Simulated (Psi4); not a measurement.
# InCl2F (SMILES [F][In]([Cl])[Cl]) at MP3/def2-SVP (core potential)

Aim: the vertical ionisation energy of InCl2F at MP3/def2-SVP (core potential), from 2 runs. 

Program for the calculation: Psi4 1.11.

4 further runs of the same task are left out: 2 that didn't finish, 2 set aside as unsound or not needed.

### Step 1. Starting point

InCl2F has 4 atoms, charge 0, and is taken as a singlet. As SMILES, `[F][In]([Cl])[Cl]`. Geometry: relaxed at PBE0-D4/def2-TZVP.

Bond lengths: F1–In2 1.926 Å, In2–Cl3 2.285 Å, In2–Cl4 2.285 Å. Angles: F1–In2–Cl3 117.6°, F1–In2–Cl4 117.6°, Cl3–In2–Cl4 124.8°.

### Step 2. The energy at MP3/def2-SVP (core potential)

Contents of job.inp:

```
memory 2200 mb

molecule geom {
  F
  In 1 R2
  Cl 2 R3 1 A3
  Cl 2 R4 1 A4 3 D4

  R2 = 1.926496
  R3 = 2.285137
  A3 = 117.59728
  R4 = 2.285192
  A4 = 117.59429
  D4 = -179.99539
  symmetry c1
  no_reorient
  no_com
}

set basis def2-SVP
set puream true
set e_convergence 1e-09
set d_convergence 1e-08
set scf_type pk
set num_frozen_docc 15
set mp_type conv

e_tot, wfn = energy('mp3', return_wfn=True)
```

On the command line:

```
$ psi4 job.inp job.out -n 1
```

job.out:

```text
[...]
    !!!  WARNING: ECP capability is in beta. Please check occupations closely.  !!!
[...]
  Running in c1 symmetry.
[...]
  Nuclear repulsion =  299.904196486732303
[...]
  Multiplicity = 1
[...]
  Nalpha       = 32
  Nbeta        = 32
[...]
    Number of basis functions: 76
[...]
   @RHF iter   1: -1207.31028257077014   -1.61126e+00   5.88184e-03 DIIS/ADIIS
[...]
   @RHF iter  11: -1207.40506842495347   -1.70530e-11   7.40866e-09 DIIS
[...]
    Orbital Energies [Eh]
    ---------------------
    Doubly Occupied:
       1A   -104.805161     2A   -104.805151     3A    -26.234535
       4A    -10.567473     5A    -10.567463     6A     -8.041967
       7A     -8.041957     8A     -8.039439     9A     -8.039429
      10A     -8.039283    11A     -8.039273    12A     -5.472787
      13A     -3.735147    14A     -3.730067    15A     -3.727427
      16A     -1.486464    17A     -1.150413    18A     -1.145672
      19A     -1.120423    20A     -1.118429    21A     -1.112683
      22A     -1.061873    23A     -1.054536    24A     -0.636227
      25A     -0.601999    26A     -0.598486    27A     -0.551425
      28A     -0.506198    29A     -0.489206    30A     -0.480289
      31A     -0.476216    32A     -0.472245
[...]
  @RHF Final Energy: -1207.40506842495347
   => Energetics <=
    Nuclear Repulsion Energy =            299.9041964867323031
    One-Electron Energy =               -2342.7198420560926024
    Two-Electron Energy =                 835.4105771444067159
    Total Energy =                      -1207.4050684249534697
[...]
 Multipole Moments:
 ------------------------------------------------------------------------------------
     Multipole            Electronic (a.u.)      Nuclear  (a.u.)        Total (a.u.)
 ------------------------------------------------------------------------------------
 L = 1.  Multiply by 2.5417464519 to convert [e a0] to [Debye]
 Dipole X            :          0.0019794           -0.0018540            0.0001254
 Dipole Y            :         -0.0013250            0.0011830           -0.0001420
 Dipole Z            :        -12.5902938           13.0385119            0.4482181
 Magnitude           :                                                    0.4482181
[...]
	SCS-MP2 Total Energy (a.u.)        : -1207.91045571207565
	SOS-MP2 Total Energy (a.u.)        : -1207.89945514335682
[...]
	SOS-PI-MP2 Total Energy (a.u.)     : -1207.93748489092627
[...]
	MP2 Total Energy (a.u.)            : -1207.93245684951307
[...]
	SCS-MP3 Total Energy (a.u.)        : -1207.91531447078182
[...]
	MP3 Total Energy (a.u.)            : -1207.95189188433756
[...]
```

Wall time 6.3 s (1 thread of Intel Xeon Platinum 8259CL at 2.50GHz (Skylake/Cascade Lake), shared host); peak memory 0.36 GiB.

### Step 3. The doublet cation at the same level

Contents of job.py:

```python
import psi4

psi4.set_memory('2200 MB')
psi4.set_num_threads(1)
psi4.core.set_output_file('psi4.out', False)

geom = psi4.geometry("""
1 2
F      0.230900     0.992100     1.678900
In     0.019100     0.009200     0.035600
Cl     1.200200    -1.933300    -0.195800
Cl    -1.394700     0.871700    -1.539000
units angstrom
symmetry c1
""")

options = {'reference': 'uhf', 'puream': True, 'e_convergence': 1e-09, 'd_convergence': 1e-08, 'scf_type': 'pk', 'num_frozen_docc': 15, 'maxiter': 100, 'mp_type': 'conv'}
psi4.set_options(options)

e, wfn = psi4.energy('mp3/def2-SVP', molecule=geom, return_wfn=True)
print('E =', round(e, 9))
for k, v in sorted(psi4.core.scalar_variables().items()):
    print(f'{k:45s} {v:18.10f}')
```

On the command line:

```
$ python job.py
```

psi4.out:

```text
[...]
    !!!  WARNING: ECP capability is in beta. Please check occupations closely.  !!!
[...]
  Running in c1 symmetry.
[...]
  Nuclear repulsion =  299.904224814640884
[...]
  Multiplicity = 2
[...]
  Nalpha       = 32
  Nbeta        = 31
[...]
    Number of basis functions: 76
[...]
   @UHF iter   1: -1206.86738332557729   -1.22006e+00   5.70454e-03 ADIIS/DIIS
[...]
   @UHF iter  36: -1206.96952593458059   -2.04636e-11   7.14799e-09 DIIS
[...]
   @S^2 Observed:                8.555298965E-01
[...]
    Orbital Energies [Eh]
    ---------------------
    Alpha Occupied:
       1A   -105.100807     2A   -105.100772     3A    -26.413961
       4A    -10.861696     5A    -10.861661     6A     -8.347522
       7A     -8.347484     8A     -8.331112     9A     -8.331077
      10A     -8.329992    11A     -8.329957    12A     -5.694309
      13A     -3.954992    14A     -3.954746    15A     -3.948032
      16A     -1.660433    17A     -1.411287    18A     -1.407155
      19A     -1.342096    20A     -1.335992    21A     -1.329453
      22A     -1.318773    23A     -1.313946    24A     -0.856235
      25A     -0.798183    26A     -0.797247    27A     -0.779061
      28A     -0.772642    29A     -0.753419    30A     -0.749353
      31A     -0.742416    32A     -0.740023
[...]
  @UHF Final Energy: -1206.96952593458059
   => Energetics <=
    Nuclear Repulsion Energy =            299.9042248146408838
    One-Electron Energy =               -2326.9932382375227462
    Two-Electron Energy =                 820.1194874883012744
    Total Energy =                      -1206.9695259345805880
  UHF NO Occupations:
  HONO-2 :   30  A 1.9987856
  HONO-1 :   31  A 1.9486185
[...]
 Multipole Moments:
 ------------------------------------------------------------------------------------
     Multipole            Electronic (a.u.)      Nuclear  (a.u.)        Total (a.u.)
 ------------------------------------------------------------------------------------
 L = 1.  Multiply by 2.5417464519 to convert [e a0] to [Debye]
 Dipole X            :          1.2635997           -1.4328123           -0.1692126
 Dipole Y            :          5.8640635           -6.6504950           -0.7864315
 Dipole Z            :          9.8087772          -11.1229823           -1.3142051
 Magnitude           :                                                    1.5408577
[...]
	SCS-MP2 Total Energy (a.u.)        : -1207.46668130447119
	SOS-MP2 Total Energy (a.u.)        : -1207.45574187248417
[...]
	SOS-PI-MP2 Total Energy (a.u.)     : -1207.49314309847659
[...]
	MP2 Total Energy (a.u.)            : -1207.48856016844525
[...]
	SCS-MP3 Total Energy (a.u.)        : -1207.47203944083208
[...]
	MP3 Total Energy (a.u.)            : -1207.50999271388878
[...]
```

Wall time 9.3 s (1 thread of Intel Xeon Platinum 8259CL at 2.50GHz (Skylake/Cascade Lake), shared host); peak memory 0.4 GiB.

### Step 4. Outcome

Level: MP3/def2-SVP (core potential), 15 core orbitals frozen.

| quantity | value |
| --- | --- |
| singlet InCl2F: total energy | -1207.95189 Eh |
| singlet InCl2F: HOMO energy (Hartree–Fock orbitals) | -12.85 eV |
| singlet InCl2F: LUMO energy (Hartree–Fock orbitals) | 0.64 eV |
| singlet InCl2F: HOMO–LUMO gap (Hartree–Fock orbitals) | 13.49 eV |
| singlet InCl2F: correlation energy (15 core orbitals frozen) | -546.8 mEh |
| doublet cation: total energy | -1207.50999 Eh |
| doublet cation: HOMO energy (Hartree–Fock orbitals) (highest over α and β) | -16.65 eV |
| doublet cation: LUMO energy (Hartree–Fock orbitals) (lowest over α and β) | -10.73 eV |
| doublet cation: correlation energy (15 core orbitals frozen) | -540.5 mEh |
| doublet cation: ⟨S²⟩ of the reference determinant | 0.856 |
| vertical ionisation energy (to the doublet cation) | 12.025 eV |

The vertical ionisation energy comes to 12.02 eV (1160 kJ/mol). ⟨S²⟩ (doublet cation) is 0.86 where a pure doublet has 0.75: the reference is spin-contaminated.
